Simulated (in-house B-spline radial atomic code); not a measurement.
# Cf⁷⁹⁺: excited configurations

Aim: the energies of several excited configurations of Cf⁷⁹⁺ above a reference configuration, each from its own self-consistent run.

The numbers are computed with in-house B-spline radial atomic code version 1 (Dirac-Hartree-Fock, average of configuration, Fermi nucleus, basis-set limit), except any that are marked as measured or tabulated.

### Step 1. The system

| Item | Value |
| --- | --- |
| element | californium (Z = 98) |
| charge | +79 |
| electrons | 19 |
| configuration | [Ar] 3d1 |
| Hamiltonian | Dirac-Coulomb |
| nucleus | Fermi, rms radius 5.843 fm |

Outer shells as boxes (Hund's rule):

[Ar] 3d1
```
[Ar] core
3d [↑ ][  ][  ][  ][  ]
```

The boxes draw the filling by Hund's rule, which heavy ions in jj coupling don't follow; these runs average over all states of the configuration.

Settings of the run:

```ini
Z = 98
electrons = 19.0
configuration = [Ar] 3d1
hamiltonian = dirac
method = hf
spin_polarised = False
nucleus = fermi
rms_radius = 5.843482606682491
mass_number = 251
atomic_mass = 251.079587171
speed_of_light = 137.035999084
```

The reference is known from an earlier run: -25240.820984 hartree in all. Up to eight levels, counted from the top:

| orbital | occupation | energy (eV) | <r> (bohr) |
| --- | --- | --- | --- |
| 2s1/2 | 2 | -33088.3 | 0.05076 |
| 2p1/2 | 2 | -32243.3 | 0.04073 |
| 2p3/2 | 4 | -26893.9 | 0.05149 |
| 3s1/2 | 2 | -12899.2 | 0.1271 |
| 3p1/2 | 2 | -12552.4 | 0.1183 |
| 3p3/2 | 4 | -11133.5 | 0.1349 |
| 3d3/2 | 0.4 | -10756.6 | 0.1145 |
| 3d5/2 | 0.6 | -10467.0 | 0.1194 |

### Step 2. Configuration [Ar] 7p1

Settings: those of step 1 with these lines changed.

```diff
@@ -2,3 +2,3 @@
 electrons = 19.0
-configuration = [Ar] 3d1
+configuration = [Ar] 7p1
 hamiltonian = dirac
```

Main fields of the result record, rounded:

```text
{
  "status": "converged",
  "iterations": 7,
  "energy [hartree]": {"total": -24922.5085706, "kinetic": 33419.7639427, "nuclear": -60299.4310224, "coulomb": 2215.34853395, "exact_exchange": -258.190024854},
  "breit [hartree]": {"gaunt": 43.99045, "retardation": -4.079158, "frequency_dependence": -1.303884},
  "qed [hartree]": {"self_energy": 44.35906, "uehling": -12.30588, "wichmann_kroll": 0.7010247},
  "recoil [hartree]": 0.03582374,
  "total_with_corrections [hartree]": -24851.1111318,
  "orbitals [hartree, bohr; first row names the columns]": [
    ["name", "occ", "eps", "<r>"],
    ["1s1/2", 2.0, -5265.0072, 0.012398],
    ["2s1/2", 2.0, -1223.5147, 0.050736],
    ["2p1/2", 2.0, -1192.5827, 0.040703],
    ["2p3/2", 4.0, -995.8124, 0.051442],
    ["3s1/2", 2.0, -479.38355, 0.12665],
    ["3p1/2", 2.0, -466.8071, 0.11786],
    ["3p3/2", 4.0, -414.24346, 0.13434],
    ["7p1/2", 0.33333, -72.811223, 0.81061],
    ["7p3/2", 0.66667, -69.398473, 0.85121]
  ],
  "sum_r [bohr^k]": {"-1": 615.5452, "1": 2.277517, "2": 0.9635001},
  "energy_minus_base [hartree]": 318.312413,
  "energy_minus_base_with_corrections [hartree]": 318.047543
}
```

It took 0.28 s on 1 thread, shared host.

energy_minus_base is the energy less that of the reference run.

### Step 3. Configuration [Ne] 3s2 3p5 3d1 6g1

Settings: those of step 2 with these lines changed.

```diff
@@ -2,3 +2,3 @@
 electrons = 19.0
-configuration = [Ar] 7p1
+configuration = [Ne] 3s2 3p5 3d1 6g1
 hamiltonian = dirac
```

From the record:

```text
{
  "status": "converged",
  "iterations": 7,
  "energy [hartree]": {"total": -24903.9306632, "kinetic": 33327.6514101, "nuclear": -60203.6199201, "coulomb": 2222.45437571, "exact_exchange": -250.416528881},
  "breit [hartree]": {"gaunt": 43.43624, "retardation": -4.018589, "frequency_dependence": -1.26339},
  "qed [hartree]": {"self_energy": 44.23192, "uehling": -12.28958, "wichmann_kroll": 0.6998302},
  "recoil [hartree]": 0.03584784,
  "total_with_corrections [hartree]": -24833.0983866,
  "orbitals [hartree, bohr; first row names the columns]": [
    ["name", "occ", "eps", "<r>"],
    ["1s1/2", 2.0, -5265.3774, 0.012396],
    ["2s1/2", 2.0, -1222.5176, 0.050725],
    ["2p1/2", 2.0, -1191.7232, 0.040722],
    ["2p3/2", 4.0, -994.76865, 0.051481],
    ["3s1/2", 2.0, -477.99227, 0.12671],
    ["3p1/2", 1.6667, -465.8938, 0.11786],
    ["3p3/2", 3.3333, -413.42004, 0.13434],
    ["3d3/2", 0.4, -399.89357, 0.11402],
    ["3d5/2", 0.6, -389.16106, 0.11881],
    ["6g7/2", 0.44444, -89.73279, 0.54191],
    ["6g9/2", 0.55556, -89.469719, 0.54417]
  ],
  "sum_r [bohr^k]": {"-1": 614.5673, "1": 1.971325, "2": 0.5061429},
  "energy_minus_base [hartree]": 336.89032,
  "energy_minus_base_with_corrections [hartree]": 336.060288
}
```

Run time: 0.62 s. Hardware: 1 thread, shared host.

### Step 4. Run with [Ne] 3s2 3p5 3d1 7d1

Settings: those of step 3 with these lines changed.

```diff
@@ -2,3 +2,3 @@
 electrons = 19.0
-configuration = [Ne] 3s2 3p5 3d1 6g1
+configuration = [Ne] 3s2 3p5 3d1 7d1
 hamiltonian = dirac
```

From the record:

```text
{
  "status": "converged",
  "iterations": 12,
  "energy [hartree]": {"total": -24882.2138924, "kinetic": 33306.9943137, "nuclear": -60150.128683, "coulomb": 2211.41235721, "exact_exchange": -250.491880284},
  "breit [hartree]": {"gaunt": 43.46226, "retardation": -4.024723, "frequency_dependence": -1.263417},
  "qed [hartree]": {"self_energy": 44.23248, "uehling": -12.28935, "wichmann_kroll": 0.6998177},
  "recoil [hartree]": 0.03575653,
  "total_with_corrections [hartree]": -24811.3610668,
  "orbitals [hartree, bohr; first row names the columns]": [
    ["name", "occ", "eps", "<r>"],
    ["1s1/2", 2.0, -5265.9204, 0.012396],
    ["2s1/2", 2.0, -1223.1008, 0.050727],
    ["2p1/2", 2.0, -1192.294, 0.040724],
    ["2p3/2", 4.0, -995.35413, 0.051484],
    ["3s1/2", 2.0, -478.66571, 0.12672],
    ["3p1/2", 1.6667, -466.55932, 0.11787],
    ["3p3/2", 3.3333, -414.09534, 0.13434],
    ["3d3/2", 0.4, -399.92276, 0.11486],
    ["3d5/2", 0.6, -389.14926, 0.11977],
    ["7d3/2", 0.4, -68.970475, 0.83861],
    ["7d5/2", 0.6, -68.252434, 0.84853]
  ],
  "sum_r [bohr^k]": {"-1": 614.0215, "1": 2.273699, "2": 0.9781439},
  "energy_minus_base [hartree]": 358.607091,
  "energy_minus_base_with_corrections [hartree]": 357.797608
}
```

It took 0.8 s on 1 thread, shared host.

Radial density 4πr²n(r) and radial functions P(r) = rR(r):

| r (bohr) | 4πr²n | 3p3/2 | 3d5/2 | 7d5/2 |
| --- | --- | --- | --- | --- |
| 0.00128 | 43.24 | 0.0250 | 0.0002 | 0.0001 |
| 0.00192 | 67.54 | 0.0517 | 0.0006 | 0.0002 |
| 0.00289 | 99.15 | 0.1057 | 0.0018 | 0.0006 |
| 0.00435 | 132.3 | 0.2108 | 0.0058 | 0.0018 |
| 0.00654 | 154.0 | 0.4039 | 0.0177 | 0.0055 |
| 0.00983 | 151.7 | 0.7298 | 0.0523 | 0.0161 |
| 0.0148 | 134.4 | 1.2053 | 0.1477 | 0.0451 |
| 0.0222 | 141.6 | 1.7055 | 0.3830 | 0.1144 |
| 0.0334 | 173.4 | 1.8337 | 0.8944 | 0.2543 |
| 0.0503 | 142.8 | 0.9256 | 1.7733 | 0.4440 |
| 0.0756 | 78.26 | -1.1558 | 2.7455 | 0.4624 |
| 0.114 | 79.92 | -2.9096 | 2.9536 | -0.1010 |
| 0.171 | 39.51 | -2.3858 | 1.8512 | -0.7982 |
| 0.257 | 3.091 | -0.7340 | 0.5506 | 0.1555 |
| 0.386 | 0.2829 | -0.0613 | 0.0724 | 0.5383 |
| 0.581 | 0.9721 | -0.0008 | -0.0454 | -0.9960 |
| 0.874 | 1.844 | 0.0000 | 0.0619 | 1.3391 |
| 1.31 | 0.2420 | 0.0000 | 0.0233 | 0.5040 |
| 1.98 | 3.940e-05 | 0.0000 | 0.0003 | 0.0066 |
| 2.97 | 2.578e-10 | 0.0000 | 0.0000 | 0.0000 |

On the record's full grid the radial density has clear maxima near r = 0.0080, 0.033, 0.11, 0.58, 0.87 bohr.

### Step 5. Configuration [Ne] 3s2 3p5 3d1 6f1

Settings: those of step 4 with these lines changed.

```diff
@@ -2,3 +2,3 @@
 electrons = 19.0
-configuration = [Ne] 3s2 3p5 3d1 7d1
+configuration = [Ne] 3s2 3p5 3d1 6f1
 hamiltonian = dirac
```

From the record:

```text
{
  "status": "converged",
  "iterations": 7,
  "energy [hartree]": {"total": -24905.0637017, "kinetic": 33329.2743505, "nuclear": -60206.1979631, "coulomb": 2222.37419587, "exact_exchange": -250.514284965},
  "breit [hartree]": {"gaunt": 43.44251, "retardation": -4.020122, "frequency_dependence": -1.263033},
  "qed [hartree]": {"self_energy": 44.23117, "uehling": -12.28938, "wichmann_kroll": 0.699819},
  "recoil [hartree]": 0.03584762,
  "total_with_corrections [hartree]": -24834.2268943,
  "orbitals [hartree, bohr; first row names the columns]": [
    ["name", "occ", "eps", "<r>"],
    ["1s1/2", 2.0, -5265.3478, 0.012396],
    ["2s1/2", 2.0, -1222.4901, 0.050726],
    ["2p1/2", 2.0, -1191.6936, 0.040723],
    ["2p3/2", 4.0, -994.7424, 0.051482],
    ["3s1/2", 2.0, -478.04916, 0.12673],
    ["3p1/2", 1.6667, -465.94107, 0.11788],
    ["3p3/2", 3.3333, -413.48571, 0.13436],
    ["3d3/2", 0.4, -399.93527, 0.11404],
    ["3d5/2", 0.6, -389.20798, 0.11883],
    ["6f5/2", 0.42857, -91.009859, 0.58257],
    ["6f7/2", 0.57143, -90.502373, 0.58653]
  ],
  "sum_r [bohr^k]": {"-1": 614.5936, "1": 2.013135, "2": 0.5620148},
  "energy_minus_base [hartree]": 335.757282,
  "energy_minus_base_with_corrections [hartree]": 334.93178
}
```

Wall time 0.55 s (1 thread, shared host).

### Step 6. Run with [Ar] 7f1

Settings: those of step 5 with these lines changed.

```diff
@@ -2,3 +2,3 @@
 electrons = 19.0
-configuration = [Ne] 3s2 3p5 3d1 6f1
+configuration = [Ar] 7f1
 hamiltonian = dirac
```

From the record:

```text
{
  "status": "converged",
  "iterations": 7,
  "energy [hartree]": {"total": -24918.5086962, "kinetic": 33410.4350054, "nuclear": -60286.4116003, "coulomb": 2215.57573236, "exact_exchange": -258.107833752},
  "breit [hartree]": {"gaunt": 43.9365, "retardation": -4.069777, "frequency_dependence": -1.300981},
  "qed [hartree]": {"self_energy": 44.3508, "uehling": -12.30496, "wichmann_kroll": 0.7009552},
  "recoil [hartree]": 0.03586747,
  "total_with_corrections [hartree]": -24847.1602972,
  "orbitals [hartree, bohr; first row names the columns]": [
    ["name", "occ", "eps", "<r>"],
    ["1s1/2", 2.0, -5265.1035, 0.012398],
    ["2s1/2", 2.0, -1223.5058, 0.050734],
    ["2p1/2", 2.0, -1192.5914, 0.040702],
    ["2p3/2", 4.0, -995.79935, 0.05144],
    ["3s1/2", 2.0, -479.32777, 0.12665],
    ["3p1/2", 2.0, -466.7511, 0.11786],
    ["3p3/2", 4.0, -414.187, 0.13434],
    ["7f5/2", 0.42857, -66.720024, 0.82259],
    ["7f7/2", 0.57143, -66.398284, 0.82715]
  ],
  "sum_r [bohr^k]": {"-1": 615.4123, "1": 2.265027, "2": 0.9474289},
  "energy_minus_base [hartree]": 322.312287,
  "energy_minus_base_with_corrections [hartree]": 321.998377
}
```

Run time: 0.36 s. Hardware: 1 thread, shared host.

### Step 7. The excitation energies

| net move | configuration | energy above the reference (eV) | with Breit, QED, recoil (eV) | largest <r> (bohr) |
| --- | --- | --- | --- | --- |
| 3d → 7p | [Ar] 7p1 | 8661.72 | 8654.51 | 0.851 |
| 3d → 7f | [Ar] 7f1 | 8770.56 | 8762.02 | 0.827 |
| 3p → 6f | [Ne] 3s2 3p5 3d1 6f1 | 9136.42 | 9113.96 | 0.587 |
| 3p → 6g | [Ne] 3s2 3p5 3d1 6g1 | 9167.25 | 9144.67 | 0.544 |
| 3p → 7d | [Ne] 3s2 3p5 3d1 7d1 | 9758.20 | 9736.17 | 0.849 |

Quantum defects of the promoted electron, δ = n − ζ/√(−2ε) with ζ = 80 and ε its orbital energy in hartree:

| promotion | δ |
| --- | --- |
| 3d → 7p | 0.265 |
| 3d → 7f | 0.065 |
| 3p → 6f | 0.061 |
| 3p → 6g | 0.023 |
| 3p → 7d | 0.167 |

At the bottom stands 3d → 7p (8661.72 eV), at the top 3p → 7d (9758.20 eV). Of those tabulated, the defect is largest for 7p (0.26) and least for 6g (0.02); at this charge much of the defect is relativistic. Two partly filled shells share a symmetry and can mix in the average, which may lower the energy, for: 3p → 7d. These are averages over configurations, without correlation, not spectroscopic levels.
